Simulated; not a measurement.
# A two-dimensional sheet of InP of the honeycomb type: a line through an energy map

One line of a two-coordinate grid on a two-dimensional sheet of InP of the honeycomb type (2 atoms in the cell): lattice constant a of the sheet (both vectors scaled alike) is varied, at buckling: height of In1 above P2 = 0.143 Å.

Program: an electronic-structure code. Level of theory: DFT PBE, scalar-relativistic, plane waves, PAW. These are calculated values, not measurements.

28 further runs of the same task are left out: 28 set aside as unsound or not needed. Runs told in other sessions of the task aren't counted.

**1. The starting structure**

The structure is trigonal, space group P3m1 (No. 156). Conventional cell: a = 3.959 Å, b = 3.959 Å, c = 28.000 Å, α = 90.00°, β = 90.00°, γ = 120.00°. In (site symmetry 3m) is surrounded by 3 P at 2.29 Å. Around P (site symmetry 3m) lie 3 In at 2.29 Å.

Structure file:

```cif
data_structure
_symmetry_space_group_name_H-M 'P3m1'
_symmetry_Int_Tables_number 156
_cell_length_a 3.9590
_cell_length_b 3.9590
_cell_length_c 28.0000
_cell_angle_alpha 90.000
_cell_angle_beta 90.000
_cell_angle_gamma 120.000
_cell_volume 380.07
loop_
_atom_site_label
_atom_site_type_symbol
_atom_site_symmetry_multiplicity
_atom_site_Wyckoff_symbol
_atom_site_fract_x
_atom_site_fract_y
_atom_site_fract_z
_atom_site_occupancy
In1 In 1 b 0.33333 0.66667 0.50255 1
P1 P 1 c 0.66667 0.33333 0.49745 1
```

This is the geometry of the first run shown, built on a cell relaxed beforehand with the same method.

**2. The scan**

Atoms count from 1 in the order of the input.

The lattice constant and the buckling of a sheet are varied, nothing relaxed.

- lattice constant a of the sheet (both vectors scaled alike): 8 values from 3.959 to 4.434 Å
- buckling: height of In1 above P2: 8 values from 0.000 to 1.000 Å

Nothing else is relaxed. Points are written as (first, second).

**3. The run at (3.959 Å, 0.143 Å)**

The sheet is isolated along c: the input cuts the Coulomb interaction between periodic copies.

Contents of input.yaml:

```yaml
crystal:
  lattice:
    - [3.959, 0.0, 0.0]
    - [-1.9795, 3.4285945736, 0.0]
    - [0.0, 0.0, 28.0]
  atoms:
    - { symbol: In, position: [0.3333333333, 0.6666666667, 0.5025535714] }
    - { symbol: P, position: [0.6666666667, 0.3333333333, 0.4974464286] }
  periodic: [true, true, false]
basis:
  ecutwfc: 420
kpoints:
  mp_grid: { grid: [9, 9, 1] }
hamiltonian:
  xc: pbe
  pseudopotentials: { kind: paw, paw: { folder: soft_1 } }
scf:
  occupations: { method: gaussian, width: 0.02 }
output:
  forces: true
  stress: true
  eigenvalues: true
```

Run with:

```bash
> dft run input.yaml --threads 1 --pin off --max-ram 3072MiB --backend cpu --events-out ev --progress --plain --runs-dir out
```

Standard output:

```text
Warning: RAYON_NUM_THREADS=1 ignored (pool sized by the plan → 1); use --threads N
Engine: dft, aarch64-unknown-linux-gnu
Pseudopotentials: kind: paw
Pseudopotential: In, paw, valence charge 13, recommended cutoff 420 eV (normal), <dir>
Pseudopotential: P, paw, valence charge 5, recommended cutoff 420 eV (normal), <dir>
Functional definition: PBE
  parameter kappa = 0.804
  parameter beta = 0.06672455060314922
  exchange = pbe_x(kappa = kappa, mu = beta*pi^2/3)
  correlation = pbe_c(beta = beta)
Crystal: 2 atoms, lattice volume = 380.067 Å³
Basis set: ecut = 420 eV, 7521 PW (Γ), exchange–correlation on 54×54×384 points (8 copies of the dense FFT grid, shifted against one another)
Bands: 13, of which v1, the nominal top of the filled ones, is band 9 counted from 1 (8 counted from 0)
Symmetry: 6 space group operations
Space group: P3m1 (ITA 156), of the structure as read, at distance tolerance 7.2e-5 Å
k-points: 12 of 81 (time reversal used)
Non-local potential: In, projectors of the file, l = 0: 2, l = 1: 2, l = 2: 2, l = 3: 1
Non-local potential: P, projectors of the file, l = 0: 2, l = 1: 2, l = 2: 1
PAW form: soft (Blöchl's): semilocal exchange-correlation on the pseudo side does not see the compensation charge
PAW one-centre angular grid: In, 590 points (default); XC on 64 Gauss nodes
PAW one-centre angular grid: P, 110 points (default); XC on 64 Gauss nodes
Initial density: superposition of atomic densities (neutral atoms: chi_scale 0, normalization atom)
Initial wavefunctions: pseudopotential atomic-orbital guess
Functional: x = pbe(κ = 0.804, μ = 0.2195149727645171), c = pbe(β = 0.06672455060314922)
SCF iter   1: F=—  HF=-6353.447314 eV  |F-HF|=—  |Δ(HF+E_count)|=         —  Δρ=1.79e-2  dr2=2.50e0  ethr=3.10e-3  ⟨swp⟩=14.2  Hψ=1873  notcnv=0
preconditioner: auto → none  [insulator: Δε(μ)=2.487 eV  Ē_g=14.523 eV  σ=0.020 eV  W_gap=1.00  n_scr=14 (ndim 8)  ℏωp=8.1 eV  f_vac=0.797  D(μ)=0.00/eV (n_scr^D=0)  ε∞_Penn≈1.3]
SCF iter   2: F=—  HF=-6352.722758 eV  |F-HF|=—  |Δ(HF+E_count)|=   7.25e-1  Δρ=7.67e-3  dr2=3.16e-1  ethr=3.10e-3  ⟨swp⟩=4.5  Hψ=536  notcnv=0
SCF iter   3: F=—  HF=-6352.675865 eV  |F-HF|=—  |Δ(HF+E_count)|=   4.69e-2  Δρ=3.67e-3  dr2=1.13e-1  ethr=1.75e-3  ⟨swp⟩=5.8  Hψ=645  notcnv=0
SCF iter   4: F=—  HF=-6352.658883 eV  |F-HF|=—  |Δ(HF+E_count)|=   1.70e-2  Δρ=1.87e-3  dr2=1.52e-2  ethr=6.26e-4  ⟨swp⟩=4.9  Hψ=475  notcnv=0
SCF iter   5: F=—  HF=-6352.657925 eV  |F-HF|=—  |Δ(HF+E_count)|=   9.58e-4  Δρ=7.46e-4  dr2=2.54e-3  ethr=8.43e-5  ⟨swp⟩=3.6  Hψ=358  notcnv=0
SCF iter   6: F=—  HF=-6352.657904 eV  |F-HF|=—  |Δ(HF+E_count)|=   2.08e-5  Δρ=1.55e-4  dr2=5.73e-5  ethr=1.41e-5  ⟨swp⟩=3.5  Hψ=346  notcnv=0
SCF iter   7: F=—  HF=-6352.657928 eV  |F-HF|=—  |Δ(HF+E_count)|=   2.42e-5  Δρ=5.25e-5  dr2=1.51e-5  ethr=3.18e-7  ⟨swp⟩=3.7  Hψ=380  notcnv=0
SCF iter   8: F=—  HF=-6352.657926 eV  |F-HF|=—  |Δ(HF+E_count)|=   2.50e-6  Δρ=1.92e-5  dr2=2.03e-6  ethr=8.39e-8  ⟨swp⟩=2.4  Hψ=283  notcnv=0
SCF iter   9: F=-6352.657925 eV  HF=-6352.657925 eV  |F-HF|=3.21e-8  |Δ(HF+E_count)|=   7.34e-7  Δρ=3.39e-6  dr2=4.76e-8  ethr=5.56e-10  ⟨swp⟩=10.8  Hψ=1490  notcnv=0
SCF 1 converged in 9 iterations: F = -6352.657925 eV  dr2 = 4.76e-8
SCF converged after 9 iterations
Free energy (F): -6352.657925 eV
Harris-Foulkes:  -6352.657925 eV  (|F-HF|=3.21e-8)
Internal energy: -6352.657925 eV  (E = F + TS)
E sigma→0 (E₀):  -6352.657925 eV
Fermi energy:    -4.079744 eV
--- Per-component energies (eV) ---
  E_band       = -268.031613
  E_kinetic    = 292.292579
  E_local      = -14964.784863  (includes V_loc(G=0)·N_el)
  E_nonlocal   = 360.098899
  E_hartree    = 7241.037531
  E_xc         = -217.282327
  E_vxc        = -152.156324  (∫ρ·V_xc dr)
  E_paw        = -4767.951325  (= ΣΔE_a)
  E_vpaw       = -285.557711  (= ΣTr[D̂ρ^β])
  E_aug_tail   = 0.000140  (compensation charges beyond the density's cutoff)
  E_ewald      = 5703.931442
  E_smearing   = -0.000000  (= −TS)
  E_closure    = -0.000000  (closes the sum)
  Σ components = -6352.657925   (vs F -6352.657925, Δ=0.00e0)
--- Forces (eV/Å), atoms counted from 1 ---
  atom   1  In    -0.00000000     0.00000000     0.32649076
  atom   2  P      0.00000000    -0.00000000    -0.32636810
  max |Σ_I F_I| component: 1.23e-4 eV/Å
--- 2D stress c σ (N/m, compression-positive) ---
        9.110518       0.000000       0.000000
        0.000000       9.110518       0.000000
        0.000000       0.000000       0.000000
  P = ½ c Tr σ = 9.1105 N/m
--- Band table (eV; the first three rows and the last of 12) ---
  k-point 0: bands = ["-19.6218", "-19.4592", "-19.4592", "-19.1213", "-19.1213", "-15.8904", "-7.3226", "-5.1968", "-5.1968", "-3.0876", "-0.9644 (-0.9646°)", "-0.3139", "0.1107"]
  k-point 1: bands = ["-19.6246", "-19.4405", "-19.4396", "-19.1285", "-19.1226", "-15.7746", "-7.1832", "-6.3172", "-5.4992", "-2.3217", "-0.7961 (-0.7962°)", "-0.2054", "0.0830"]
  k-point 2: bands = ["-19.6412", "-19.3928", "-19.3827", "-19.1464", "-19.1259", "-15.4286", "-8.0904", "-6.7469", "-6.1208", "-1.9191", "-0.7149 (-0.7149°)", "-0.1230", "0.5595"]
  k-point 11: bands = ["-19.6311", "-19.3143", "-19.2819", "-19.1707", "-19.1516", "-13.8796", "-10.8640", "-8.8446", "-5.0720", "-2.4945", "0.7629", "0.7701", "2.4425"]
  ° read free of the cell's end (the report's vacuum.weakly_bound_levels)
```

Run time: 8 s. Hardware: 1 thread of Arm Neoverse V1, shared host; peak memory 0.43 GiB.

From the log: gap on the mesh 1.98 eV; ionisation potential 4.90 eV (top face), 5.25 eV (bottom face); electron affinity 2.91 eV (top face), 3.26 eV (bottom face).

**4. Grid point (4.026 Å, 0.143 Å)**

Changes to input.yaml since step 3:

```diff
@@ -2,4 +2,4 @@
   lattice:
-    - [3.959, 0.0, 0.0]
-    - [-1.9795, 3.4285945736, 0.0]
+    - [4.026, 0.0, 0.0]
+    - [-2.013, 3.4866182756, 0.0]
     - [0.0, 0.0, 28.0]
```

Run with:

```bash
> dft run input.yaml --threads 1 --pin off --max-ram 3072MiB --backend cpu --events-out ev --progress --plain --runs-dir out
```

Standard output (excerpt; [...] marks lines left out):

```text
Warning: RAYON_NUM_THREADS=1 ignored (pool sized by the plan → 1); use --threads N
[...]
[... 4 set-up lines as earlier in the session ...]
[...]
Crystal: 2 atoms, lattice volume = 393.040 Å³
Basis set: ecut = 420 eV, 7713 PW (Γ), exchange–correlation on 54×54×384 points (8 copies of the dense FFT grid, shifted against one another)
Bands: 13, of which v1, the nominal top of the filled ones, is band 9 counted from 1 (8 counted from 0)
[... 1 set-up line as earlier in the session ...]
Space group: P3m1 (ITA 156), of the structure as read, at distance tolerance 7.3e-5 Å
k-points: 12 of 81 (time reversal used)
[...]
SCF iter   1: F=—  HF=-6353.635286 eV  |F-HF|=—  |Δ(HF+E_count)|=         —  Δρ=1.73e-2  dr2=2.45e0  ethr=3.10e-3  ⟨swp⟩=14.0  Hψ=1818  notcnv=0
[...]
SCF iter   9: F=-6352.880248 eV  HF=-6352.880248 eV  |F-HF|=4.85e-9  |Δ(HF+E_count)|=   1.11e-9  Δρ=1.67e-6  dr2=8.75e-9  ethr=5.56e-10  ⟨swp⟩=12.8  Hψ=1233  notcnv=0
[...]
SCF converged after 9 iterations
Free energy (F): -6352.880248 eV
[...]
E sigma→0 (E₀):  -6352.880248 eV
Fermi energy:    -4.275642 eV
[...]
--- Forces (eV/Å), atoms counted from 1 ---
  atom   1  In     0.00000000    -0.00000000     0.25104033
  atom   2  P      0.00000000     0.00000000    -0.25104794
[...]
--- 2D stress c σ (N/m, compression-positive) ---
        6.354887       0.000000       0.000000
        0.000000       6.354887       0.000000
        0.000000       0.000000       0.000000
  P = ½ c Tr σ = 6.3549 N/m
--- Band table (eV; the first three rows and the last of 12) ---
  k-point 0: bands = ["-19.5763", "-19.4254", "-19.4254", "-19.1485", "-19.1485", "-15.7739", "-7.2002", "-5.3390", "-5.3390", "-3.4666", "-0.9854 (-0.9855°)", "-0.3248", "-0.0423"]
[...]
  ° read free of the cell's end (the report's vacuum.weakly_bound_levels)
```

It took 7.8 s on 1 thread of Arm Neoverse V1, shared host; peak memory 0.43 GiB.

Read from this run: gap on the mesh 1.62 eV; ionisation potential 4.92 eV (top face), 5.25 eV (bottom face); electron affinity 3.30 eV (top face), 3.64 eV (bottom face).

**5. Point (4.094 Å, 0.143 Å)**

Changes to input.yaml since step 4:

```diff
@@ -2,4 +2,4 @@
   lattice:
-    - [4.026, 0.0, 0.0]
-    - [-2.013, 3.4866182756, 0.0]
+    - [4.094, 0.0, 0.0]
+    - [-2.047, 3.5455080031, 0.0]
     - [0.0, 0.0, 28.0]
```

Run with:

```bash
> dft run input.yaml --threads 1 --pin off --max-ram 3072MiB --backend cpu --events-out ev --progress --plain --runs-dir out
```

Standard output (excerpt; [...] marks lines left out):

```text
[...]
SCF converged after 9 iterations
Free energy (F): -6353.033943 eV
[...]
E sigma→0 (E₀):  -6353.033943 eV
Fermi energy:    -4.468619 eV
[...]
--- Forces (eV/Å), atoms counted from 1 ---
  atom   1  In     0.00000000     0.00000000     0.19125867
  atom   2  P     -0.00000000    -0.00000000    -0.19106717
[...]
--- 2D stress c σ (N/m, compression-positive) ---
        4.023243      -0.000000       0.000000
       -0.000000       4.023243       0.000000
        0.000000       0.000000       0.000000
  P = ½ c Tr σ = 4.0232 N/m
--- Band table (eV; the first three rows and the last of 12) ---
  k-point 0: bands = ["-19.5472", "-19.4047", "-19.4047", "-19.1817", "-19.1817", "-15.6540", "-7.0826", "-5.4640", "-5.4640", "-3.8435", "-0.9978 (-0.9979°)", "-0.3392", "-0.1885"]
[...]
  ° read free of the cell's end (the report's vacuum.weakly_bound_levels)
```

It took 8.5 s on 1 thread of Arm Neoverse V1, shared host; peak memory 0.45 GiB.

This gives gap on the mesh 1.25 eV; ionisation potential 4.93 eV (top face), 5.26 eV (bottom face); electron affinity 3.68 eV (top face), 4.01 eV (bottom face).

**6. The run at (4.162 Å, 0.143 Å)**

Changes to input.yaml since step 5:

```diff
@@ -2,4 +2,4 @@
   lattice:
-    - [4.094, 0.0, 0.0]
-    - [-2.047, 3.5455080031, 0.0]
+    - [4.162, 0.0, 0.0]
+    - [-2.081, 3.6043977306, 0.0]
     - [0.0, 0.0, 28.0]
```

Run with:

```bash
> dft run input.yaml --threads 1 --pin off --max-ram 3072MiB --backend cpu --events-out ev --progress --plain --runs-dir out
```

Standard output (excerpt; [...] marks lines left out):

```text
Warning: RAYON_NUM_THREADS=1 ignored (pool sized by the plan → 1); use --threads N
[...]
[... 4 set-up lines as earlier in the session ...]
[...]
Crystal: 2 atoms, lattice volume = 420.042 Å³
Basis set: ecut = 420 eV, 8127 PW (Γ), exchange–correlation on 60×60×384 points (8 copies of the dense FFT grid, shifted against one another)
Bands: 13, of which v1, the nominal top of the filled ones, is band 9 counted from 1 (8 counted from 0)
[... 1 set-up line as earlier in the session ...]
Space group: P3m1 (ITA 156), of the structure as read, at distance tolerance 7.5e-5 Å
k-points: 12 of 81 (time reversal used)
[...]
SCF iter   1: F=—  HF=-6353.827277 eV  |F-HF|=—  |Δ(HF+E_count)|=         —  Δρ=1.61e-2  dr2=2.39e0  ethr=3.10e-3  ⟨swp⟩=12.7  Hψ=1738  notcnv=0
[...]
SCF iter   9: F=-6353.125743 eV  HF=-6353.125743 eV  |F-HF|=2.05e-9  |Δ(HF+E_count)|=   4.28e-8  Δρ=1.62e-6  dr2=1.37e-8  ethr=5.56e-10  ⟨swp⟩=12.6  Hψ=1127  notcnv=0
[...]
SCF converged after 9 iterations
Free energy (F): -6353.125743 eV
[...]
E sigma→0 (E₀):  -6353.125743 eV
Fermi energy:    -4.653034 eV
[...]
--- Forces (eV/Å), atoms counted from 1 ---
  atom   1  In    -0.00000000     0.00000000     0.14577063
  atom   2  P      0.00000000    -0.00000000    -0.14574499
[...]
--- 2D stress c σ (N/m, compression-positive) ---
        2.094121       0.000000       0.000000
       -0.000000       2.094121       0.000000
        0.000000       0.000000       0.000000
  P = ½ c Tr σ = 2.0941 N/m
--- Band table (eV; the first three rows and the last of 12) ---
  k-point 0: bands = ["-19.5324", "-19.3956", "-19.3956", "-19.2193", "-19.2193", "-15.5331", "-6.9712", "-5.5709", "-5.5709", "-4.2071", "-1.0051 (-1.0052°)", "-0.3580", "-0.3257"]
[...]
  ° read free of the cell's end (the report's vacuum.weakly_bound_levels)
```

Wall time 9.2 s (1 thread of Arm Neoverse V1, shared host); peak memory 0.46 GiB.

From the log: gap on the mesh 0.89 eV; ionisation potential 4.94 eV (top face), 5.26 eV (bottom face); electron affinity 4.05 eV (top face), 4.36 eV (bottom face).

**7. Grid point (4.230 Å, 0.143 Å)**

Changes to input.yaml since step 6:

```diff
@@ -2,4 +2,4 @@
   lattice:
-    - [4.162, 0.0, 0.0]
-    - [-2.081, 3.6043977306, 0.0]
+    - [4.23, 0.0, 0.0]
+    - [-2.115, 3.663287458, 0.0]
     - [0.0, 0.0, 28.0]
```

Run with:

```bash
> dft run input.yaml --threads 1 --pin off --max-ram 3072MiB --backend cpu --events-out ev --progress --plain --runs-dir out
```

Standard output (excerpt; [...] marks lines left out):

```text
[...]
SCF converged after 10 iterations
Free energy (F): -6353.165023 eV
[...]
E sigma→0 (E₀):  -6353.165023 eV
Fermi energy:    -4.827714 eV
[...]
--- Forces (eV/Å), atoms counted from 1 ---
  atom   1  In    -0.00000000    -0.00000000     0.11287946
  atom   2  P      0.00000000     0.00000000    -0.11279463
[...]
--- 2D stress c σ (N/m, compression-positive) ---
        0.510141      -0.000000       0.000000
       -0.000000       0.510141       0.000000
        0.000000       0.000000       0.000000
  P = ½ c Tr σ = 0.5101 N/m
--- Band table (eV; the first three rows and the last of 12) ---
  k-point 0: bands = ["-19.5289", "-19.3958", "-19.3958", "-19.2596", "-19.2596", "-15.4125", "-6.8660", "-5.6618", "-5.6618", "-4.5546", "-1.0102", "-0.4549", "-0.4549"]
[...]
  ° read free of the cell's end (the report's vacuum.weakly_bound_levels)
```

Wall time 11 s (1 thread of Arm Neoverse V1, shared host); peak memory 0.47 GiB.

From the log: gap on the mesh 0.55 eV (a mesh can miss band crossings, so it may be none).

**8. Grid point (4.366 Å, 0.143 Å)**

Changes to input.yaml since step 7:

```diff
@@ -2,4 +2,4 @@
   lattice:
-    - [4.23, 0.0, 0.0]
-    - [-2.115, 3.663287458, 0.0]
+    - [4.366, 0.0, 0.0]
+    - [-2.183, 3.7810669129, 0.0]
     - [0.0, 0.0, 28.0]
```

Run with:

```bash
> dft run input.yaml --threads 1 --pin off --max-ram 3072MiB --backend cpu --events-out ev --progress --plain --runs-dir out
```

Standard output (excerpt; [...] marks lines left out):

```text
[...]
SCF converged after 9 iterations
Free energy (F): -6353.120539 eV
[...]
E sigma→0 (E₀):  -6353.120399 eV
Entropy (-TS):   -0.000279 eV (-0.139 meV/atom)
Fermi energy:    -5.099038 eV
[...]
--- Forces (eV/Å), atoms counted from 1 ---
  atom   1  In     0.00000000    -0.00000000     0.05576968
  atom   2  P      0.00000000     0.00000000    -0.05575441
[...]
--- 2D stress c σ (N/m, compression-positive) ---
       -1.579987       0.000000       0.000000
       -0.000000      -1.579987      -0.000000
        0.000000       0.000000       0.000000
  P = ½ c Tr σ = -1.5800 N/m
--- Band table (eV; the first three rows and the last of 12) ---
  k-point 0: bands = ["-19.5027", "-19.3740", "-19.3740", "-19.2999", "-19.2999", "-15.1632", "-6.6725", "-5.7874", "-5.7874", "-5.1737", "-1.0190", "-0.6712", "-0.6712"]
[...]
  ° read free of the cell's end (the report's vacuum.weakly_bound_levels)
```

Wall time 11 s (1 thread of Arm Neoverse V1, shared host); peak memory 0.47 GiB.

Read from this run: work function 4.96 eV (top face), 5.24 eV (bottom face).

**9. Point (4.434 Å, 0.143 Å)**

Changes to input.yaml since step 8:

```diff
@@ -2,4 +2,4 @@
   lattice:
-    - [4.366, 0.0, 0.0]
-    - [-2.183, 3.7810669129, 0.0]
+    - [4.434, 0.0, 0.0]
+    - [-2.217, 3.8399566404, 0.0]
     - [0.0, 0.0, 28.0]
```

Run with:

```bash
> dft run input.yaml --threads 1 --pin off --max-ram 3072MiB --backend cpu --events-out ev --progress --plain --runs-dir out
```

Standard output (excerpt; [...] marks lines left out):

```text
Warning: RAYON_NUM_THREADS=1 ignored (pool sized by the plan → 1); use --threads N
[...]
[... 4 set-up lines as earlier in the session ...]
[...]
Crystal: 2 atoms, lattice volume = 476.738 Å³
Basis set: ecut = 420 eV, 9375 PW (Γ), exchange–correlation on 60×60×384 points (8 copies of the dense FFT grid, shifted against one another)
Bands: 13, of which v1, the nominal top of the filled ones, is band 9 counted from 1 (8 counted from 0)
[... 1 set-up line as earlier in the session ...]
Space group: P3m1 (ITA 156), of the structure as read, at distance tolerance 7.8e-5 Å
k-points: 12 of 81 (time reversal used)
[...]
SCF iter   1: F=—  HF=-6353.683466 eV  |F-HF|=—  |Δ(HF+E_count)|=         —  Δρ=1.41e-2  dr2=2.31e0  ethr=3.10e-3  ⟨swp⟩=11.7  Hψ=1546  notcnv=0
[...]
SCF iter   9: F=-6353.055323 eV  HF=-6353.055323 eV  |F-HF|=2.38e-8  |Δ(HF+E_count)|=   3.25e-7  Δρ=8.15e-7  dr2=6.02e-9  ethr=5.56e-10  ⟨swp⟩=9.2  Hψ=761  notcnv=0
[...]
SCF converged after 9 iterations
Free energy (F): -6353.055323 eV
[...]
E sigma→0 (E₀):  -6353.055183 eV
Entropy (-TS):   -0.000279 eV (-0.139 meV/atom)
Fermi energy:    -5.093619 eV
[...]
--- Forces (eV/Å), atoms counted from 1 ---
  atom   1  In     0.00000000     0.00000000     0.04736878
  atom   2  P      0.00000000    -0.00000000    -0.04735392
[...]
--- 2D stress c σ (N/m, compression-positive) ---
       -2.417344      -0.000000       0.000000
       -0.000000      -2.417344       0.000000
        0.000000       0.000000       0.000000
  P = ½ c Tr σ = -2.4173 N/m
--- Band table (eV; the first three rows and the last of 12) ---
  k-point 0: bands = ["-19.5169", "-19.3896", "-19.3896", "-19.3397", "-19.3397", "-15.0485", "-6.5913", "-5.8394", "-5.8394", "-5.4573", "-1.0280", "-0.7786", "-0.7786"]
[...]
  ° read free of the cell's end (the report's vacuum.weakly_bound_levels)
```

Wall time 11 s (1 thread of Arm Neoverse V1, shared host); peak memory 0.48 GiB.

From the log: work function 4.96 eV (top face), 5.23 eV (bottom face).

**10. What came out**

```
lattice constant a of the sheet (both vectors scaled alike) (Å)  step  energy (meV/atom)  slope (meV/atom per Å)  band gap on the k-mesh (eV)
                                                          3.959     3                254                   −1950                         1.98
                                                          4.026     4                142                   −1383                         1.62
                                                          4.094     5                 66                    −890                         1.25
                                                          4.162     6                 20                    −471                         0.89
                                                          4.230     7                  0                    −117                         0.55
                                                          4.298     –                2.5                     181                         0.22
                                                          4.366     8                 22                     373                         0.00
                                                          4.434     9                 55                     579                         0.00
```

Energies count from the lowest point of the line. Rows without a step come from runs not printed here or follow by symmetry. Slopes come from the forces (and the stress, where the cell changes), not from differences of energies.

Of the points computed the energy is lowest at 4.230 Å. A fit to energies and slopes at the lowest point and its two neighbours puts the minimum at 4.2552 Å, with a curvature of about 4500 meV/atom per Å². The highest point computed, at 3.959 Å, lies 254 meV/atom above the lowest. The gap on the mesh reads zero on part of the line; semilocal functionals close small gaps early. This is one cut through a surface in two coordinates; the map's lowest point lies off it. The gap on the mesh closes on part of the grid.

Spin-orbit coupling is left out, though the cell holds In; it can move the gap.
